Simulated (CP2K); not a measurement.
# SiNH3F2 (SMILES N[SiH](F)F) at MNDOD, part 2 of 2

CP2K 2026.2. The steps go on from the part before.

### Step 3. The triplet, same level

job.inp reads:

```
&FORCE_EVAL
  METHOD Quickstep
  &DFT
    CHARGE 0
    MULTIPLICITY 3
    LSD T
    &QS
      METHOD MNDOD
      EPS_DEFAULT 1.0E-10
      &SE
        &COULOMB
          CUTOFF [angstrom] 50
          RC_RANGE [angstrom] 0
        &END COULOMB
        &EXCHANGE
          CUTOFF [angstrom] 50
          RC_RANGE [angstrom] 0
        &END EXCHANGE
      &END SE
    &END QS
    &POISSON
      PERIODIC NONE
      POISSON_SOLVER ANALYTIC
    &END POISSON
    &SCF
      SCF_GUESS ATOMIC
      EPS_SCF 1.0E-06
      MAX_SCF 150
      ADDED_MOS 8
      &DIAGONALIZATION
        ALGORITHM STANDARD
      &END DIAGONALIZATION
      &MIXING
        METHOD DIRECT_P_MIXING
        ALPHA 0.4
      &END MIXING
    &END SCF
    &PRINT
      &MOMENTS
        PERIODIC F
        REFERENCE COM
        MAX_MOMENT 1
      &END MOMENTS
      &MO ON
        ENERGIES T
        OCCUPATION_NUMBERS T
        NDIGITS 6
        &EACH
          QS_SCF 0
        &END EACH
        ADD_LAST NUMERIC
      &END MO
      &HIRSHFELD OFF
      &END HIRSHFELD
    &END PRINT
  &END DFT
  &SUBSYS
    &CELL
      ABC [angstrom] 18.5 19.2 18.6
      PERIODIC NONE
    &END CELL
    &COORD
      N     -0.503550     0.920630    -0.181980
      Si     0.410030    -0.495380     0.024460
      F      0.848110    -0.507830     1.557290
      F     -0.424020    -1.857110    -0.110500
      H     -0.958620     1.151190    -1.045790
      H     -0.921340     1.391580     0.602520
      H      1.549400    -0.603080    -0.846010
    &END COORD
    &TOPOLOGY
      &CENTER_COORDINATES
      &END CENTER_COORDINATES
    &END TOPOLOGY
  &END SUBSYS
&END FORCE_EVAL

&GLOBAL
  PROJECT job
  RUN_TYPE ENERGY
  PRINT_LEVEL MEDIUM
&END GLOBAL
```

On the command line:

```bash
$ OMP_NUM_THREADS=1 cp2k.psmp job.inp > job.out
```

Log:

```text
CP2K| version string:                                       CP2K version 2026.2
 CP2K| Input file name                                                   job.inp

 GLOBAL| Basis set file name                                           BASIS_SET
 GLOBAL| Potential file name                                           POTENTIAL
 GLOBAL| Coordinate file name                                      __STD_INPUT__
 GLOBAL| Method name                                                        CP2K
 GLOBAL| Project name                                                        job
 GLOBAL| Run type                                                         ENERGY
 GLOBAL| FFT library                                                       FFTW3
 GLOBAL| Diagonalization library                                       ScaLAPACK
 GLOBAL| Global print level                                               MEDIUM
 GLOBAL| Total number of message passing processes                             1
 GLOBAL| Number of threads for this process                                    1
 GLOBAL| CPU model name                                                  UNKNOWN

 CELL| Volume [angstrom^3]:                                          6606.720000
 CELL| Vector a [angstrom]:      18.500     0.000     0.000   |a| =    18.500000
 CELL| Vector b [angstrom]:       0.000    19.200     0.000   |b| =    19.200000
 CELL| Vector c [angstrom]:       0.000     0.000    18.600   |c| =    18.600000
 CELL| Angle (b,c), alpha [degree]:                                    90.000000
 CELL| Angle (a,c), beta  [degree]:                                    90.000000
 CELL| Angle (a,b), gamma [degree]:                                    90.000000
 CELL| Numerically orthorhombic:                                             YES
 CELL| Periodicity                                                          NONE

 GENERATE|  Preliminary Number of Bonds generated:                             0
 GENERATE|  Achieved consistency in connectivity generation.

                                   2008 - 2015

 SEMIEMPIRICAL|                             Coulomb Integral cutoff/taper values
 SEMIEMPIRICAL| Cutoff [a.u.]                                             94.486
 SEMIEMPIRICAL| Taper  [a.u.]                                             94.486
 SEMIEMPIRICAL| Range  [a.u.]                                              0.000

 SEMIEMPIRICAL|                            Exchange Integral cutoff/taper values
 SEMIEMPIRICAL| Cutoff [a.u.]                                             94.486
 SEMIEMPIRICAL| Taper  [a.u.]                                             94.486
 SEMIEMPIRICAL| Range  [a.u.]                                              0.000

 ATOMIC KIND INFORMATION

  1. Atomic kind: N                                     Number of atoms:       1

     Orbital Basis Set                                           Nitrogen_STO-6G

       Number of orbital shell sets:                                           2
       Number of orbital shells:                                               2
       Number of primitive Cartesian functions:                               12
       Number of Cartesian basis functions:                                    4
       Number of spherical basis functions:                                    4
       Norm type:                                                              2

     AE Potential information for                                       Nitrogen
       Gaussian exponent of the core charge distribution:               3.555556
       Electronic configuration (s p d ...):                       2   3   0   0

  2. Atomic kind: Si                                    Number of atoms:       1

     Orbital Basis Set                                            Silicon_STO-6G

       Number of orbital shell sets:                                           3
       Number of orbital shells:                                               3
       Number of primitive Cartesian functions:                               18
       Number of Cartesian basis functions:                                   10
       Number of spherical basis functions:                                    9
       Norm type:                                                              2

     AE Potential information for                                        Silicon
       Gaussian exponent of the core charge distribution:               1.623245
       Electronic configuration (s p d ...):                       2   2   0   0

  3. Atomic kind: F                                     Number of atoms:       2

     Orbital Basis Set                                           Fluorine_STO-6G

       Number of orbital shell sets:                                           2
       Number of orbital shells:                                               2
       Number of primitive Cartesian functions:                               12
       Number of Cartesian basis functions:                                    4
       Number of spherical basis functions:                                    4
       Norm type:                                                              2

     AE Potential information for                                       Fluorine
       Gaussian exponent of the core charge distribution:               3.858025
       Electronic configuration (s p d ...):                       2   5   0   0

  4. Atomic kind: H                                     Number of atoms:       3

     Orbital Basis Set                                           Hydrogen_STO-6G

       Number of orbital shell sets:                                           1
       Number of orbital shells:                                               1
       Number of primitive Cartesian functions:                                6
       Number of Cartesian basis functions:                                    1
       Number of spherical basis functions:                                    1
       Norm type:                                                              2

     AE Potential information for                                       Hydrogen
       Gaussian exponent of the core charge distribution:              12.500000
       Electronic configuration (s p d ...):                       1   0   0   0

 MOLECULE KIND INFORMATION

 All atoms are their own molecule, skipping detailed information

 TOTAL NUMBERS AND MAXIMUM NUMBERS

  Total number of            - Atomic kinds:                                   4
                             - Atoms:                                          7
                             - Shell sets:                                    12
                             - Shells:                                        12
                             - Primitive Cartesian functions:                 72
                             - Cartesian basis functions:                     25
                             - Spherical basis functions:                     24

  Maximum angular momentum of the orbital basis functions:                     2

 MODULE QUICKSTEP: ATOMIC COORDINATES IN ANGSTROM

   Atom Kind Element         X             Y             Z       Z(eff)     Mass
      1    1 N     7      8.451060     10.753395      8.862270   5.0000  14.0067
      2    2 Si   14      9.364640      9.337385      9.068710   4.0000  28.0855
      3    3 F     9      9.802720      9.324935     10.601540   7.0000  18.9984
      4    3 F     9      8.530590      7.975655      8.933750   7.0000  18.9984
      5    4 H     1      7.995990     10.983955      7.998460   1.0000   1.0079
      6    4 H     1      8.033270     11.224345      9.646770   1.0000   1.0079
      7    4 H     1     10.504010      9.229685      8.198240   1.0000   1.0079

 SCF PARAMETERS         Density guess:                                    ATOMIC
                        --------------------------------------------------------
                        max_scf:                                             150
                        max_scf_history:                                       0
                        max_diis:                                              4
                        --------------------------------------------------------
                        eps_scf:                                        1.00E-06
                        eps_scf_history:                                0.00E+00
                        eps_diis:                                       1.00E-01
                        eps_eigval:                                     1.00E-05
                        --------------------------------------------------------
                        level_shift [a.u.]:                             0.000000
                        added MOs                                         8    8
                        --------------------------------------------------------
                        Mixing method:                           DIRECT_P_MIXING
                        --------------------------------------------------------
                        No outer SCF

 PW_GRID| Information for grid number                                          1
 PW_GRID| Cutoff [a.u.]                                                      1.0
 PW_GRID| spherical cutoff:                                                   NO
 PW_GRID|   Bounds   1             -7       7                Points:          15
 PW_GRID|   Bounds   2             -9       8                Points:          18
 PW_GRID|   Bounds   3             -7       7                Points:          15
 PW_GRID| Volume element (a.u.^3)   11.01         Volume (a.u.^3)     44584.3571
 PW_GRID| Grid span                                                    FULLSPACE

 POISSON| Solver                                                        ANALYTIC
 POISSON| Periodicity                                                       NONE

 Extrapolation method: initial_guess

 Spin 1

 Number of electrons:                                                         14
 Number of occupied orbitals:                                                 14
 Number of molecular orbitals:                                                22

 Spin 2

 Number of electrons:                                                         12
 Number of occupied orbitals:                                                 12
 Number of molecular orbitals:                                                20

 Number of orbital functions:                                                 24
 Number of independent orbital functions:                                     24

 SCF WAVEFUNCTION OPTIMIZATION

  Step     Update method      Time    Convergence         Total energy    Change
  ------------------------------------------------------------------------------
     1 P_Mix/Diag. 0.40E+00    0.0     0.36142029       -42.1317523498 -4.21E+01
     2 P_Mix/Diag. 0.40E+00    0.0     0.21608971       -43.9925565834 -1.86E+00
     3 P_Mix/Diag. 0.40E+00    0.0     0.13137050       -45.3038403993 -1.31E+00
     4 P_Mix/Diag. 0.40E+00    0.0     0.07972937       -46.1675216045 -8.64E-01
     5 DIIS/Diag.  0.53E-02    0.0     0.07984480       -46.7162965264 -5.49E-01
     6 DIIS/Diag.  0.38E-02    0.0     0.01305467       -47.5955263909 -8.79E-01
     7 DIIS/Diag.  0.41E-02    0.0     0.04150941       -47.5951102869  4.16E-04
     8 DIIS/Diag.  0.66E-02    0.0     0.05250345       -47.5919643842  3.15E-03
     9 DIIS/Diag.  0.45E-02    0.0     0.03117850       -47.5949285180 -2.96E-03
    10 DIIS/Diag.  0.41E-03    0.0     0.00206333       -47.5961085661 -1.18E-03
    11 DIIS/Diag.  0.27E-03    0.0     0.00189417       -47.5961193859 -1.08E-05
    12 DIIS/Diag.  0.15E-03    0.0     0.00140474       -47.5961260464 -6.66E-06
    13 DIIS/Diag.  0.65E-04    0.0     0.00067167       -47.5961290710 -3.02E-06
    14 DIIS/Diag.  0.35E-04    0.0     0.00023107       -47.5961296818 -6.11E-07
    15 DIIS/Diag.  0.10E-04    0.0     0.00006853       -47.5961297497 -6.79E-08
    16 DIIS/Diag.  0.35E-05    0.0     0.00003036       -47.5961297564 -6.71E-09
    17 DIIS/Diag.  0.19E-05    0.0     0.00001177       -47.5961297578 -1.41E-09
    18 DIIS/Diag.  0.14E-05    0.0     0.00001067       -47.5961297581 -2.80E-10
    19 DIIS/Diag.  0.81E-06    0.0     0.00000470       -47.5961297582 -1.16E-10
    20 DIIS/Diag.  0.50E-06    0.0     0.00000429       -47.5961297582 -2.82E-11
    21 DIIS/Diag.  0.22E-06    0.0     0.00000095       -47.5961297582 -1.58E-11

  *** SCF run converged in    21 steps ***

  Core-core repulsion energy [eV]:                           1640.11515029511884
  Core Hamiltonian energy [eV]:                             -2172.63202747290825
  Two-electron integral energy [eV]:                        -1525.27935952028474
  Electronic energy [eV]:                                   -2935.27170723305062

  Total energy [eV]:                                        -1295.15655693793178

  Atomic reference energy [eV]:                              1291.48116234550321
  Heat of formation [kcal/mol]:                               -84.75661951504944

 MO| ALPHA EIGENVALUES AND OCCUPATION NUMBERS
 MO|
 MO|  Index      Eigenvalue [a.u.]        Eigenvalue [eV]             Occupation
 MO|      1              -1.699104             -46.234969               1.000000
 MO|      2              -1.678007             -45.660894               1.000000
 MO|      3              -1.334458             -36.312458               1.000000
 MO|      4              -0.747665             -20.345010               1.000000
 MO|      5              -0.736221             -20.033584               1.000000
 MO|      6              -0.686641             -18.684447               1.000000
 MO|      7              -0.659419             -17.943697               1.000000
 MO|      8              -0.650956             -17.713401               1.000000
 MO|      9              -0.622495             -16.938939               1.000000
 MO|     10              -0.606619             -16.506933               1.000000
 MO|     11              -0.577136             -15.704659               1.000000
 MO|     12              -0.560530             -15.252797               1.000000
 MO|     13              -0.510054             -13.879275               1.000000
 MO|     14              -0.253430              -6.896192               1.000000
 MO|     15               0.071639               1.949399               0.000000
 MO|     16               0.091300               2.484391               0.000000
 MO|     17               0.107281               2.919271               0.000000
 MO|     18               0.135832               3.696175               0.000000
 MO|     19               0.143888               3.915380               0.000000
 MO|     20               0.476112              12.955665               0.000000
 MO|     21               0.485234              13.203884               0.000000
 MO|     22               0.490027              13.334307               0.000000
 MO| Sum:                                                              14.000000
 MO| E(Fermi):           -0.253430 a.u.         -6.896192 eV
 MO| Band gap:            0.325070 a.u.          8.845591 eV

 MO| BETA EIGENVALUES AND OCCUPATION NUMBERS
 MO|
 MO|  Index      Eigenvalue [a.u.]        Eigenvalue [eV]             Occupation
 MO|      1              -1.695389             -46.133888               1.000000
 MO|      2              -1.672525             -45.511730               1.000000
 MO|      3              -1.230127             -33.473462               1.000000
 MO|      4              -0.727225             -19.788788               1.000000
 MO|      5              -0.713162             -19.406120               1.000000
 MO|      6              -0.678461             -18.461861               1.000000
 MO|      7              -0.650716             -17.706881               1.000000
 MO|      8              -0.640447             -17.427452               1.000000
 MO|      9              -0.608039             -16.545578               1.000000
 MO|     10              -0.593326             -16.145210               1.000000
 MO|     11              -0.575947             -15.672315               1.000000
 MO|     12              -0.500156             -13.609924               1.000000
 MO|     13              -0.098763              -2.687469               0.000000
 MO|     14               0.065812               1.790848               0.000000
 MO|     15               0.108942               2.964471               0.000000
 MO|     16               0.120374               3.275542               0.000000
 MO|     17               0.146053               3.974316               0.000000
 MO|     18               0.169825               4.621178               0.000000
 MO|     19               0.187430               5.100216               0.000000
 MO|     20               0.489973              13.332834               0.000000
 MO| Sum:                                                              12.000000
 MO| E(Fermi):           -0.500156 a.u.        -13.609924 eV
 MO| Band gap:            0.401393 a.u.         10.922455 eV

 POPULATION ANALYSIS

 # Atom  Element  Kind  Atomic population (alpha,beta)   Net charge  Spin moment
      1     N        1           3.101258     1.874118     0.024624     1.227139
      2     Si       2           1.884506     1.491515     0.623979     0.392991
      3     F        3           3.631334     3.620459    -0.251793     0.010874
      4     F        3           3.642410     3.598358    -0.240768     0.044053
      5     H        4           0.520528     0.409960     0.069512     0.110568
      6     H        4           0.554400     0.403693     0.041907     0.150706
      7     H        4           0.665565     0.601896    -0.267461     0.063669
 # Total charge and spin        14.000000    12.000000     0.000000

 SE_DIPOLE| Dipole type                                             non-periodic
 SE_DIPOLE| Moment [a.u.]           0.69856032      -1.07180185       0.30152918
 SE_DIPOLE| Moment [Debye]          1.77556305      -2.72424830       0.76641066
 SE_DIPOLE| Derivative [a.u.]       0.00000000       0.00000000       0.00000000

 ENERGY| Total FORCE_EVAL ( QS ) energy [hartree]            -47.596129758240039

 MEMORY| Estimated peak process memory [MiB]                                 138

 -------------------------------------------------------------------------------
 ----                             MULTIGRID INFO                            ----
 -------------------------------------------------------------------------------
 total grid count     :          2352              cutoff [a.u.]            1.00

 -------------------------------------------------------------------------------
 -                                                                             -
 -                                T I M I N G                                  -
 -                                                                             -
 -------------------------------------------------------------------------------
 SUBROUTINE                       CALLS  ASD         SELF TIME        TOTAL TIME
                                MAXIMUM       AVERAGE  MAXIMUM  AVERAGE  MAXIMUM
 CP2K                                 1  1.0    0.004    0.004    0.088    0.088
 qs_energies                          1  2.0    0.000    0.000    0.076    0.076
 scf_env_do_scf                       1  3.0    0.000    0.000    0.073    0.073
 scf_env_do_scf_inner_loop           21  4.0    0.001    0.001    0.073    0.073
 qs_scf_new_mos                      21  5.0    0.000    0.000    0.053    0.053
 calculate_dm_sparse                 42  6.0    0.000    0.000    0.034    0.034
 cp_dbcsr_plus_fm_fm_t               42  7.0    0.000    0.000    0.034    0.034
 dbcsr_multiply_generic              42  8.0    0.001    0.001    0.026    0.026
 qs_ks_update_qs_env                 21  5.0    0.000    0.000    0.017    0.017
 rebuild_ks_matrix                   21  6.0    0.000    0.000    0.016    0.016
 build_se_fock_matrix                21  7.0    0.000    0.000    0.016    0.016
 make_m2s                            84  9.0    0.001    0.001    0.014    0.014
 build_fock_matrix_coulomb           21  8.0    0.003    0.003    0.011    0.011
 dbcsr_finalize                     733 10.2    0.002    0.002    0.008    0.008
 dbcsr_complete_redistribute        126  8.3    0.004    0.004    0.008    0.008
 -------------------------------------------------------------------------------

 -------------------------------------------------------------------------------
```

It took 0.49 s on 1 thread of Arm Neoverse N1, shared host; peak memory 0.13 GiB.

### Step 4. What came out

This closing draws on all 2 parts.

Level: MNDOD.

| quantity | value |
| --- | --- |
| singlet: total energy | -47.77093 Eh |
| singlet: dipole moment | 2.27 D |
| singlet: HOMO energy | -12.01 eV |
| singlet: LUMO energy | 1.41 eV |
| singlet: HOMO–LUMO gap | 13.42 eV |
| singlet: heat of formation | -194.4 kcal/mol |
| triplet: total energy | -47.59613 Eh |
| triplet: dipole moment | 3.34 D |
| triplet: HOMO energy (highest over α and β) | -6.90 eV |
| triplet: LUMO energy (lowest over α and β) | -2.69 eV |
| triplet: heat of formation | -84.8 kcal/mol |
| vertical energy of the triplet above the singlet | 4.757 eV |

What this shows: At this shape the triplet lies 4.76 eV (459 kJ/mol) above the singlet.
